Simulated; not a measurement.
# Cs started on a Ca site in perovskite CsCaF3, 135 atoms, charge −1, part 2 of 2

unnamed code, PAW. The steps go on from the part before.

## (3) HSE06 on the final geometry

File in.yaml:

```yaml
crystal:
  lattice:
    - [13.483242, 0.000000, 0.000000]
    - [0.000000, 13.483242, 0.000000]
    - [0.000000, 0.000000, 13.483242]
  atoms:
    - { symbol: Cs, position: [0.999193, 0.999156, 0.000844] }
    - { symbol: Cs, position: [0.999801, 0.000342, 0.333744] }
    - { symbol: Cs, position: [0.999567, 0.000305, 0.665980] }
    - { symbol: Cs, position: [0.000304, 0.334211, 0.000379] }
    - { symbol: Cs, position: [0.999341, 0.333278, 0.332757] }
    - { symbol: Cs, position: [0.998665, 0.333432, 0.667901] }
    - { symbol: Cs, position: [0.000300, 0.666241, 0.000078] }
    - { symbol: Cs, position: [0.997884, 0.667825, 0.331441] }
    - { symbol: Cs, position: [0.997316, 0.667262, 0.669191] }
    - { symbol: Cs, position: [0.334008, 0.999630, 0.999631] }
    - { symbol: Cs, position: [0.330443, 0.996989, 0.332710] }
    - { symbol: Cs, position: [0.332090, 0.998757, 0.666669] }
    - { symbol: Cs, position: [0.333276, 0.332213, 0.001246] }
    - { symbol: Cs, position: [0.331282, 0.335294, 0.327619] }
    - { symbol: Cs, position: [0.325432, 0.326037, 0.673870] }
    - { symbol: Cs, position: [0.333185, 0.667280, 0.000547] }
    - { symbol: Cs, position: [0.339620, 0.667156, 0.332259] }
    - { symbol: Cs, position: [0.334584, 0.672274, 0.667413] }
    - { symbol: Cs, position: [0.666003, 0.999891, 0.999723] }
    - { symbol: Cs, position: [0.668689, 0.997671, 0.332169] }
    - { symbol: Cs, position: [0.667107, 0.999452, 0.666818] }
    - { symbol: Cs, position: [0.667084, 0.330616, 0.003197] }
    - { symbol: Cs, position: [0.669234, 0.339868, 0.331819] }
    - { symbol: Cs, position: [0.672918, 0.331301, 0.665897] }
    - { symbol: Cs, position: [0.667660, 0.668859, 0.002401] }
    - { symbol: Cs, position: [0.660071, 0.660893, 0.339249] }
    - { symbol: Cs, position: [0.667905, 0.669340, 0.660098] }
    - { symbol: Cs, position: [0.484814, 0.482569, 0.517095] }
    - { symbol: Ca, position: [0.166248, 0.166278, 0.166617] }
    - { symbol: Ca, position: [0.167081, 0.167498, 0.499759] }
    - { symbol: Ca, position: [0.165347, 0.165438, 0.834595] }
    - { symbol: Ca, position: [0.166300, 0.500310, 0.166273] }
    - { symbol: Ca, position: [0.156664, 0.503056, 0.499831] }
    - { symbol: Ca, position: [0.167548, 0.500296, 0.832668] }
    - { symbol: Ca, position: [0.166384, 0.832978, 0.166609] }
    - { symbol: Ca, position: [0.163718, 0.833302, 0.499765] }
    - { symbol: Ca, position: [0.166238, 0.833354, 0.833593] }
    - { symbol: Ca, position: [0.500056, 0.163702, 0.167070] }
    - { symbol: Ca, position: [0.500114, 0.156892, 0.496519] }
    - { symbol: Ca, position: [0.500067, 0.167417, 0.832418] }
    - { symbol: Ca, position: [0.500124, 0.499391, 0.164314] }
    - { symbol: Ca, position: [0.503328, 0.500320, 0.843304] }
    - { symbol: Ca, position: [0.500106, 0.833448, 0.165340] }
    - { symbol: Ca, position: [0.499305, 0.835985, 0.499675] }
    - { symbol: Ca, position: [0.500060, 0.833660, 0.833516] }
    - { symbol: Ca, position: [0.833320, 0.166431, 0.167004] }
    - { symbol: Ca, position: [0.833567, 0.166448, 0.499832] }
    - { symbol: Ca, position: [0.833352, 0.166294, 0.833910] }
    - { symbol: Ca, position: [0.834688, 0.500386, 0.166565] }
    - { symbol: Ca, position: [0.835869, 0.500405, 0.500722] }
    - { symbol: Ca, position: [0.832889, 0.500306, 0.836399] }
    - { symbol: Ca, position: [0.832866, 0.832932, 0.167066] }
    - { symbol: Ca, position: [0.833428, 0.834690, 0.499670] }
    - { symbol: Ca, position: [0.832943, 0.833419, 0.833572] }
    - { symbol: F, position: [0.166495, 0.165142, 0.000252] }
    - { symbol: F, position: [0.166276, 0.167297, 0.333116] }
    - { symbol: F, position: [0.165638, 0.168108, 0.667595] }
    - { symbol: F, position: [0.168458, 0.500029, 0.999030] }
    - { symbol: F, position: [0.159428, 0.497520, 0.331879] }
    - { symbol: F, position: [0.161522, 0.496528, 0.667726] }
    - { symbol: F, position: [0.165704, 0.833960, 0.999940] }
    - { symbol: F, position: [0.164754, 0.834257, 0.332831] }
    - { symbol: F, position: [0.166802, 0.834114, 0.667181] }
    - { symbol: F, position: [0.499438, 0.165712, 0.999171] }
    - { symbol: F, position: [0.498488, 0.134742, 0.329017] }
    - { symbol: F, position: [0.498814, 0.175085, 0.665134] }
    - { symbol: F, position: [0.489573, 0.497011, 0.003448] }
    - { symbol: F, position: [0.499718, 0.511746, 0.320071] }
    - { symbol: F, position: [0.553382, 0.501414, 0.696282] }
    - { symbol: F, position: [0.500093, 0.835550, 0.999079] }
    - { symbol: F, position: [0.498626, 0.839486, 0.331519] }
    - { symbol: F, position: [0.498468, 0.834720, 0.668116] }
    - { symbol: F, position: [0.833395, 0.166082, 0.000270] }
    - { symbol: F, position: [0.834831, 0.166333, 0.333181] }
    - { symbol: F, position: [0.835729, 0.165092, 0.667346] }
    - { symbol: F, position: [0.844026, 0.499671, 0.001748] }
    - { symbol: F, position: [0.841775, 0.500133, 0.332111] }
    - { symbol: F, position: [0.832326, 0.499739, 0.669573] }
    - { symbol: F, position: [0.833639, 0.834260, 0.000181] }
    - { symbol: F, position: [0.835104, 0.834107, 0.333057] }
    - { symbol: F, position: [0.834393, 0.835959, 0.667093] }
    - { symbol: F, position: [0.999935, 0.165688, 0.166125] }
    - { symbol: F, position: [0.000734, 0.168293, 0.500043] }
    - { symbol: F, position: [0.999680, 0.166575, 0.834890] }
    - { symbol: F, position: [0.000842, 0.500311, 0.164453] }
    - { symbol: F, position: [0.996567, 0.490672, 0.503281] }
    - { symbol: F, position: [0.000748, 0.499598, 0.834273] }
    - { symbol: F, position: [0.999742, 0.833788, 0.165709] }
    - { symbol: F, position: [0.998337, 0.843400, 0.500546] }
    - { symbol: F, position: [0.999752, 0.833524, 0.833823] }
    - { symbol: F, position: [0.332606, 0.167043, 0.166057] }
    - { symbol: F, position: [0.332167, 0.162215, 0.503651] }
    - { symbol: F, position: [0.332294, 0.165975, 0.831862] }
    - { symbol: F, position: [0.331676, 0.498295, 0.165382] }
    - { symbol: F, position: [0.305019, 0.548856, 0.499291] }
    - { symbol: F, position: [0.334788, 0.498872, 0.824981] }
    - { symbol: F, position: [0.332752, 0.834437, 0.164422] }
    - { symbol: F, position: [0.330419, 0.833411, 0.500185] }
    - { symbol: F, position: [0.332666, 0.835782, 0.834658] }
    - { symbol: F, position: [0.667085, 0.164959, 0.165998] }
    - { symbol: F, position: [0.668032, 0.159867, 0.502819] }
    - { symbol: F, position: [0.666786, 0.166417, 0.832630] }
    - { symbol: F, position: [0.668419, 0.498687, 0.160806] }
    - { symbol: F, position: [0.680395, 0.501458, 0.487287] }
    - { symbol: F, position: [0.670921, 0.498491, 0.865356] }
    - { symbol: F, position: [0.666832, 0.835231, 0.165976] }
    - { symbol: F, position: [0.667778, 0.840773, 0.499705] }
    - { symbol: F, position: [0.666760, 0.835034, 0.833745] }
    - { symbol: F, position: [0.166029, 0.999804, 0.166458] }
    - { symbol: F, position: [0.165392, 0.000930, 0.500442] }
    - { symbol: F, position: [0.165137, 0.999752, 0.833366] }
    - { symbol: F, position: [0.164960, 0.332796, 0.164169] }
    - { symbol: F, position: [0.173599, 0.334599, 0.501061] }
    - { symbol: F, position: [0.167917, 0.332461, 0.834083] }
    - { symbol: F, position: [0.166030, 0.666885, 0.164999] }
    - { symbol: F, position: [0.137443, 0.670893, 0.501366] }
    - { symbol: F, position: [0.167229, 0.666892, 0.833507] }
    - { symbol: F, position: [0.499367, 0.998313, 0.155917] }
    - { symbol: F, position: [0.497210, 0.996777, 0.510399] }
    - { symbol: F, position: [0.499836, 0.000993, 0.831425] }
    - { symbol: F, position: [0.499784, 0.330499, 0.167300] }
    - { symbol: F, position: [0.501129, 0.303909, 0.446479] }
    - { symbol: F, position: [0.496532, 0.332397, 0.838025] }
    - { symbol: F, position: [0.500170, 0.667914, 0.158653] }
    - { symbol: F, position: [0.509293, 0.680039, 0.499962] }
    - { symbol: F, position: [0.497276, 0.668164, 0.840343] }
    - { symbol: F, position: [0.834187, 0.999813, 0.166351] }
    - { symbol: F, position: [0.835295, 0.000892, 0.499698] }
    - { symbol: F, position: [0.833878, 0.000025, 0.834402] }
    - { symbol: F, position: [0.835672, 0.332897, 0.165478] }
    - { symbol: F, position: [0.834610, 0.331938, 0.501818] }
    - { symbol: F, position: [0.833930, 0.332749, 0.833196] }
    - { symbol: F, position: [0.833882, 0.666980, 0.165008] }
    - { symbol: F, position: [0.839576, 0.668618, 0.501549] }
    - { symbol: F, position: [0.834045, 0.667239, 0.834850] }
  symmetry: { detect: false }
kpoints:
  mp_grid: { grid: [1, 1, 1], shift: [0.25, 0.25, 0.25] }
hamiltonian:
  xc: hse06
total_charge: -1
scf:
  occupations: { method: fermi_dirac, width: 0.01 }
output:
  forces: true
  eigenvalues: true
  populations: true
  charged_corrections: { epsilon: 8 }
  eigenstates: { kpoints: [[0.25, 0.25, 0.25]], e_range: [-6.0, 6.0], localisation: true }
```

The run is started by

```sh
> dft run in.yaml --threads 11 --pin off --max-ram 161500MiB --runs-dir r --events-out ev --progress --plain --backend cuda --devices 0, --max-vram 75GiB
```

The program printed:

```text
Pseudopotentials: kind: paw
Functional definition: HSE06
  parameter a = 0.25
  parameter omega = 0.11/bohr
  exchange = pbe_x - a*pbe_x_sr(omega) + a*exact_x_sr(omega)
  correlation = pbe_c
Crystal: 135 atoms, lattice volume = 2451.224 Å³
Basis set: ecut = 420 eV, 47937 PW (Γ), exchange–correlation on 192×192×192 points (8 copies of the dense FFT grid, shifted against one another)
Bands: 675, of which v1, the nominal top of the filled ones, is band 540 counted from 1 (539 counted from 0)
Symmetry: 1 space group operations
k-points: 1
Non-local potential: Cs, projectors of the file, l = 0: 3, l = 1: 2, l = 2: 2, l = 3: 2
Non-local potential: Ca, projectors of the file, l = 0: 3, l = 1: 2, l = 2: 2
Non-local potential: F, projectors of the file, l = 0: 2, l = 1: 2, l = 2: 1
PAW form: soft (Blöchl's): semilocal exchange-correlation on the pseudo side does not see the compensation charge
PAW frozen core: Cs, regenerated for the run's functional, and the local potential with it (the file was generated under x = pbe(κ = 0.804, μ = 0.2195149727645171), c = pbe(β = 0.06672455060314922))
PAW frozen core: Ca, regenerated for the run's functional, and the local potential with it (the file was generated under x = pbe(κ = 0.804, μ = 0.2195149727645171), c = pbe(β = 0.06672455060314922))
PAW frozen core: F, regenerated for the run's functional, and the local potential with it (the file was generated under x = pbe(κ = 0.804, μ = 0.2195149727645171), c = pbe(β = 0.06672455060314922))
PAW one-centre angular grid: Cs, 194 points (default); XC on 96 Gauss nodes
PAW one-centre angular grid: Ca, 110 points (default); XC on 64 Gauss nodes
PAW one-centre angular grid: F, 110 points (default); XC on 64 Gauss nodes
Initial density: superposition of atomic densities (neutral atoms scaled as one to the charged cell's electrons: chi_scale 0, normalization atom), corrected by the library's trained network
Initial wavefunctions: pseudopotential atomic-orbital guess
Functional: x = pbe(κ = 0.804, μ = 0.2195149727645171), c = pbe(β = 0.06672455060314922), warm-up for x = pbe(κ = 0.804, μ = 0.2195149727645171) + 0.25 (exact − pbe) at short range (hse, ω = 0.20786987370883472 Å⁻¹), c = pbe(β = 0.06672455060314922); HSE06 as pw.x's `hse` composes it (authors' and Libxc's form: `xc: wpbeh`)
SCF iter   1: F=—  HF=-271725.770874 eV  |F-HF|=—  |Δ(HF+E_count)|=         —  Δρ=2.79e-3  dr2=1.41e-1  ethr=1.77e-3  ⟨swp⟩=16.0  Hψ=4155  notcnv=0
preconditioner: auto → none  [insulator: Δε(μ)=6.549 eV  Ē_g=16.703 eV  σ=0.010 eV  W_gap=1.00  n_scr=586 (ndim 8)  ℏωp=24.0 eV  f_vac=0.030  D(μ)=0.00/eV (n_scr^D=0)]
SCF iter   2: F=—  HF=-271725.846022 eV  |F-HF|=—  |Δ(HF+E_count)|=   7.51e-2  Δρ=1.32e-3  dr2=2.65e-2  ethr=1.31e-5  ⟨swp⟩=10.0  Hψ=2715  notcnv=0  defer=4
iter 3 solved again at ethr=1.43e-7 eV; its pass at ethr=2.45e-6 eV (dr2=1.55e-3 eV) is discarded
SCF iter   3: F=-271725.842310 eV  HF=-271725.841148 eV  |F-HF|=1.16e-3  |Δ(HF+E_count)|=   4.87e-3  Δρ=2.86e-4  dr2=1.53e-3  ethr=1.43e-7  ⟨swp⟩=7.0  Hψ=3477  notcnv=0  defer=11
SCF 1 stopped early in 3 iterations: F = -271725.842310 eV  dr2 = 1.53e-3
Initial density: handed on by an earlier stage of this run
Initial wavefunctions: those handed on with the density
Functional: x = pbe(κ = 0.804, μ = 0.2195149727645171) + 0.25 (exact − pbe) at short range (hse, ω = 0.20786987370883472 Å⁻¹), c = pbe(β = 0.06672455060314922); HSE06 as pw.x's `hse` composes it (authors' and Libxc's form: `xc: wpbeh`)
Exchange kernel: α = 0.2500, screened, ω = 0.2079 Å⁻¹, Wigner–Seitz truncation, v(0) = 1009.8164 eV·Å³, q-mesh 1×1×1, nearest image of the exchange supercell L = 13.48 Å, pair-density grid 72×72×72, without the augmentation charges, whose exchange is taken in its separable form (sized by the pseudopotential files, 90×90×90 at the most)
Frozen-core exchange: fock
SCF iter   1: F=—  HF=-271873.741357 eV  |F-HF|=—  |Δ(HF+E_count)|=         —  Δρ=8.13e-3  dr2=2.08e0  ethr=1.41e-6  ⟨swp⟩=18.0  Hψ=4299  notcnv=0
preconditioner: auto → none  [insulator: Δε(μ)=8.635 eV  Ē_g=19.422 eV  σ=0.010 eV  W_gap=1.00  n_scr=586 (ndim 8)  ℏωp=24.0 eV  f_vac=0.029  D(μ)=0.00/eV (n_scr^D=0)]
SCF iter   2: F=—  HF=-271873.136712 eV  |F-HF|=—  |Δ(HF+E_count)|=   6.05e-1  Δρ=6.06e-3  dr2=3.05e-1  ethr=1.41e-6  ⟨swp⟩=11.0  Hψ=3374  notcnv=0
SCF iter   3: F=—  HF=-271873.393552 eV  |F-HF|=—  |Δ(HF+E_count)|=   2.57e-1  Δρ=2.15e-3  dr2=7.21e-2  ethr=1.41e-6  ⟨swp⟩=10.0  Hψ=2913  notcnv=0
SCF iter   4: F=—  HF=-271873.367055 eV  |F-HF|=—  |Δ(HF+E_count)|=   2.65e-2  Δρ=9.18e-4  dr2=1.21e-2  ethr=1.41e-6  ⟨swp⟩=6.0  Hψ=2029  notcnv=0
SCF iter   5: F=—  HF=-271873.363001 eV  |F-HF|=—  |Δ(HF+E_count)|=   4.05e-3  Δρ=6.45e-5  dr2=2.03e-3  ethr=9.32e-7  ⟨swp⟩=5.0  Hψ=1593  notcnv=0
SCF iter   6: F=—  HF=-271873.382997 eV  |F-HF|=—  |Δ(HF+E_count)|=   2.00e-2  Δρ=5.90e-4  dr2=5.62e-3  ethr=6.11e-9  ⟨swp⟩=10.0  Hψ=3243  notcnv=0  defer=5
SCF iter   7: F=-271873.381122 eV  HF=-271873.381148 eV  |F-HF|=2.59e-5  |Δ(HF+E_count)|=   1.85e-3  Δρ=4.39e-5  dr2=5.69e-5  ethr=6.11e-9  ⟨swp⟩=5.0  Hψ=2507  notcnv=0
SCF 2 stopped early in 7 iterations: F = -271873.381122 eV  dr2 = 5.69e-5
  Residual-converged pass: ⟨swp⟩=3.0  Hψ=1641  notcnv=0  max |occ|·‖R‖ = 4.2e-6 eV (tolerance 6.7e-6 eV)  dr2=5.70e-5  dr2_onsite=1.86e-6  max |Δocc| = 0.0e0
[... from here the SCF cycle lines were not kept, up to the last twenty ...]
hybrid outer 1: dexx = +3.867e-1 eV, tail = 5.63e-4 eV
SCF iter   1: F=—  HF=-271873.380835 eV  |F-HF|=—  |Δ(HF+E_count)|=         —  Δρ=6.42e-5  dr2=5.81e-5  ethr=2.61e-7  ⟨swp⟩=19.0  Hψ=2483  notcnv=0
preconditioner: auto → none  [insulator: Δε(μ)=8.489 eV  Ē_g=19.294 eV  σ=0.010 eV  W_gap=1.00  n_scr=586 (ndim 8)  ℏωp=24.0 eV  f_vac=0.034  D(μ)=0.00/eV (n_scr^D=0)]
SCF iter   2: F=—  HF=-271873.380820 eV  |F-HF|=—  |Δ(HF+E_count)|=   1.48e-5  Δρ=1.67e-5  dr2=2.32e-6  ethr=5.16e-9  ⟨swp⟩=3.0  Hψ=1529  notcnv=0
SCF iter   3: F=—  HF=-271873.380832 eV  |F-HF|=—  |Δ(HF+E_count)|=   1.16e-5  Δρ=1.52e-5  dr2=3.02e-6  ethr=1.35e-10  ⟨swp⟩=8.0  Hψ=2779  notcnv=0  defer=30
SCF iter   4: F=—  HF=-271873.380831 eV  |F-HF|=—  |Δ(HF+E_count)|=   9.21e-7  Δρ=3.12e-6  dr2=1.69e-7  ethr=1.35e-10  ⟨swp⟩=6.0  Hψ=1862  notcnv=0
SCF iter   5: F=-271873.380831 eV  HF=-271873.380831 eV  |F-HF|=1.86e-9  |Δ(HF+E_count)|=   5.01e-8  Δρ=3.86e-7  dr2=5.59e-9  ethr=1.38e-11  ⟨swp⟩=5.0  Hψ=1487  notcnv=0
SCF 3 converged in 5 iterations: F = -271873.380831 eV  dr2 = 5.59e-9
  Residual-converged pass: ⟨swp⟩=2.0  Hψ=1215  notcnv=0  max |occ|·‖R‖ = 2.2e-6 eV (tolerance 3.7e-6 eV)  dr2=5.26e-9  dr2_onsite=1.32e-10  max |Δocc| = 0.0e0
hybrid outer 2: dexx = +1.135e-5 eV, tail = 1.51e-7 eV, Δε = 1.45e-3 eV (about 2.40e-5 eV left of the loop's levels), ΔF = 3.96e-3 eV/Å (tail 3.15e-4)
NSCF: frozen V_eff on 1 k-points
hybrid SCF converged: 2 outer / 12 inner (+3 warm-up), last move |dexx| = 1.13e-5 eV, tail = 1.51e-7 eV
Stability not checked: this state was not tested for a lower state beside it, because the functional holds exact exchange (a hybrid, or Hartree-Fock), whose exchange loop this test does not read (fock_operator; see scf.lower_state_search)
Free energy (F): -271873.380831 eV
Harris-Foulkes:  -271873.380831 eV  (|F-HF|=1.86e-9)
Internal energy: -271873.380831 eV  (E = F + TS)
E sigma→0 (E₀):  -271873.380831 eV
Fermi energy:    6.693071 eV
--- Per-component energies (eV) ---
  E_band       = -8533.834556
  E_kinetic    = 28279.051276
  E_local      = -77179.202730  (includes V_loc(G=0)·N_el)
  E_nonlocal   = 8325.883963
  E_hartree    = 29209.905917
  E_xc         = -12040.084276
  E_vxc        = -13078.534834  (∫ρ·V_xc dr)
  E_exx        = -3376.158160  (= α·E_x^exact, valence–valence)
  E_paw        = -180238.101901  (= ΣΔE_a)
  E_vpaw       = -6548.707484  (= ΣTr[D̂ρ^β])
  E_aug_tail   = 0.166741  (compensation charges beyond the density's cutoff)
  E_ewald      = -64844.019345
  E_core_change = -10.822307  (= ΣΔE_core)
  E_smearing   = -0.000000  (= −TS)
  E_closure    = -0.000010  (closes the sum)
  E_deformation_potential = -14.686361  (in the stress; not in F)
  Σ components = -271873.380831   (vs F -271873.380831, Δ=0.00e0)
--- Forces (eV/Å), atoms counted from 1 ---
  atom   1  Cs     0.00124580     0.00243689    -0.00250342
  atom   2  Cs     0.00097958     0.00378592    -0.00611652
[... 11 atoms left out ...]
  atom  14  Cs     0.00062612     0.00801377     0.02765178
  atom  15  Cs     0.04530055     0.04391353    -0.04354123
[... 1 atom left out ...]
  atom  17  Cs    -0.02407508     0.01574527    -0.00737800
  atom  18  Cs     0.01347067    -0.02572428     0.00456549
[... 5 atoms left out ...]
  atom  24  Cs    -0.03000784     0.00199235    -0.01242672
[... 1 atom left out ...]
  atom  26  Cs     0.02738061     0.02410203    -0.02123679
  atom  27  Cs     0.00541320     0.00248076     0.02000013
  atom  28  Cs    -0.03901690    -0.04701571     0.04644127
[... 39 atoms left out ...]
  atom  68  F     -0.00145905    -0.01204640    -0.01491795
  atom  69  F     -0.02334834    -0.00167264    -0.00142606
[... 25 atoms left out ...]
  atom  95  F     -0.01793569    -0.02755506    -0.00582132
[... 8 atoms left out ...]
  atom 104  F      0.01406675    -0.00281519     0.01335534
[... 17 atoms left out ...]
  atom 122  F     -0.00149051     0.00204854     0.02201624
[... 2 atoms left out ...]
  atom 125  F     -0.00422055     0.01453190    -0.00082212
[... 10 atoms left out ...]
  max |Σ_I F_I| component: 1.79e-4 eV/Å
--- Charged-cell corrections in eV (Makov–Payne, q = -1.000 e, ε = 8.000) ---
  F (periodic)     = -271873.380831  (uncorrected; the corrections below are reported, never added to it)
  E_corr1          = +0.189384  (monopole, q²α_M/2εL)
  F Makov-Payne    = -271873.191448  (F + E_corr1; no measured alignment; for a localised charge, not one spread in a band: unchecked)
--- Band table (eV) ---
  k-point 0: bands = [... 528 lower levels ..., "1.5387", "1.5465", "1.5750", "1.6369", "1.6463", "1.6770", "1.7070", "1.7146", "1.7255", "2.1354", "2.4295", "2.4483", "10.9364", "11.5186", "11.5564", "11.5820", "11.6829", "11.6931", "11.8948", "11.9250", "11.9998", "12.0833", "12.1095", "12.1234", ... 123 higher levels ...]
--- Löwdin populations: 135 sites ---
  site symbol       q [e]
     0     Cs      8.0976
     1     Cs      8.0979
[... 23 atoms left out ...]
    25     Cs      8.0970
    26     Cs      8.0949
    27     Cs      8.0933
[... 39 atoms left out ...]
    67      F      7.8033
    68      F      7.8078
[... 25 atoms left out ...]
    94      F      7.8076
[... 8 atoms left out ...]
   103      F      7.8035
[... 17 atoms left out ...]
   121      F      7.8077
[... 2 atoms left out ...]
   124      F      7.8033
[... 10 atoms left out ...]
  spilling = 0.006611 (of n_electrons = 1080.000000)
```

Run time: 2.1 min. Hardware: 1 × NVIDIA H100 80GB HBM3 with 11 threads of AMD EPYC 7R13, shared host; peak host memory 8.7 GiB.

At the single k point (¼, ¼, ¼) the filled levels end at 2.448 eV and the empty ones begin at 10.936 eV, a spacing of 8.49 eV.

Frontier states and how far they spread:

| level (eV) | spin | filling | atoms sharing it | main element | its share | largest atom |
| --- | --- | --- | --- | --- | --- | --- |
| -0.31 | both | 2.00 | 8.1 | F | 0.78 | Cs28 (0.18) |
| -0.02 | both | 2.00 | 5.8 | F | 0.75 | F95 (0.25) |
| 0.00 | both | 2.00 | 5.9 | F | 0.75 | F69 (0.28) |
| 8.49 | both | 0.00 | 120.4 | F | 0.67 | – |
| 9.07 | both | 0.00 | 73.3 | F | 0.62 | – |

Forces by HSE06 reach 0.08 eV/Å at most on these atoms (on Cs28).

## (4) Summary of results

The summary covers parts 1 to 2.

| level | time | top filled to lowest empty (eV) |
| --- | --- | --- |
| PBEsol, relaxation | 30 s (GPU) | 6.45 |
| HSE06 | 2.1 min (GPU) | 8.49 |

```
     quantity                              value
   relaxation  12 recorded steps, 4.79 eV gained
largest shift                       0.82 Å (F69)
```

**In words.** Relaxation gains 4.79 eV, with shifts up to 0.82 Å (F69). At the same k points, PBEsol gives a spacing 2.04 eV smaller than the 8.49 eV of HSE06. In a defect cell this spacing can involve defect levels, so it need not be the gap.
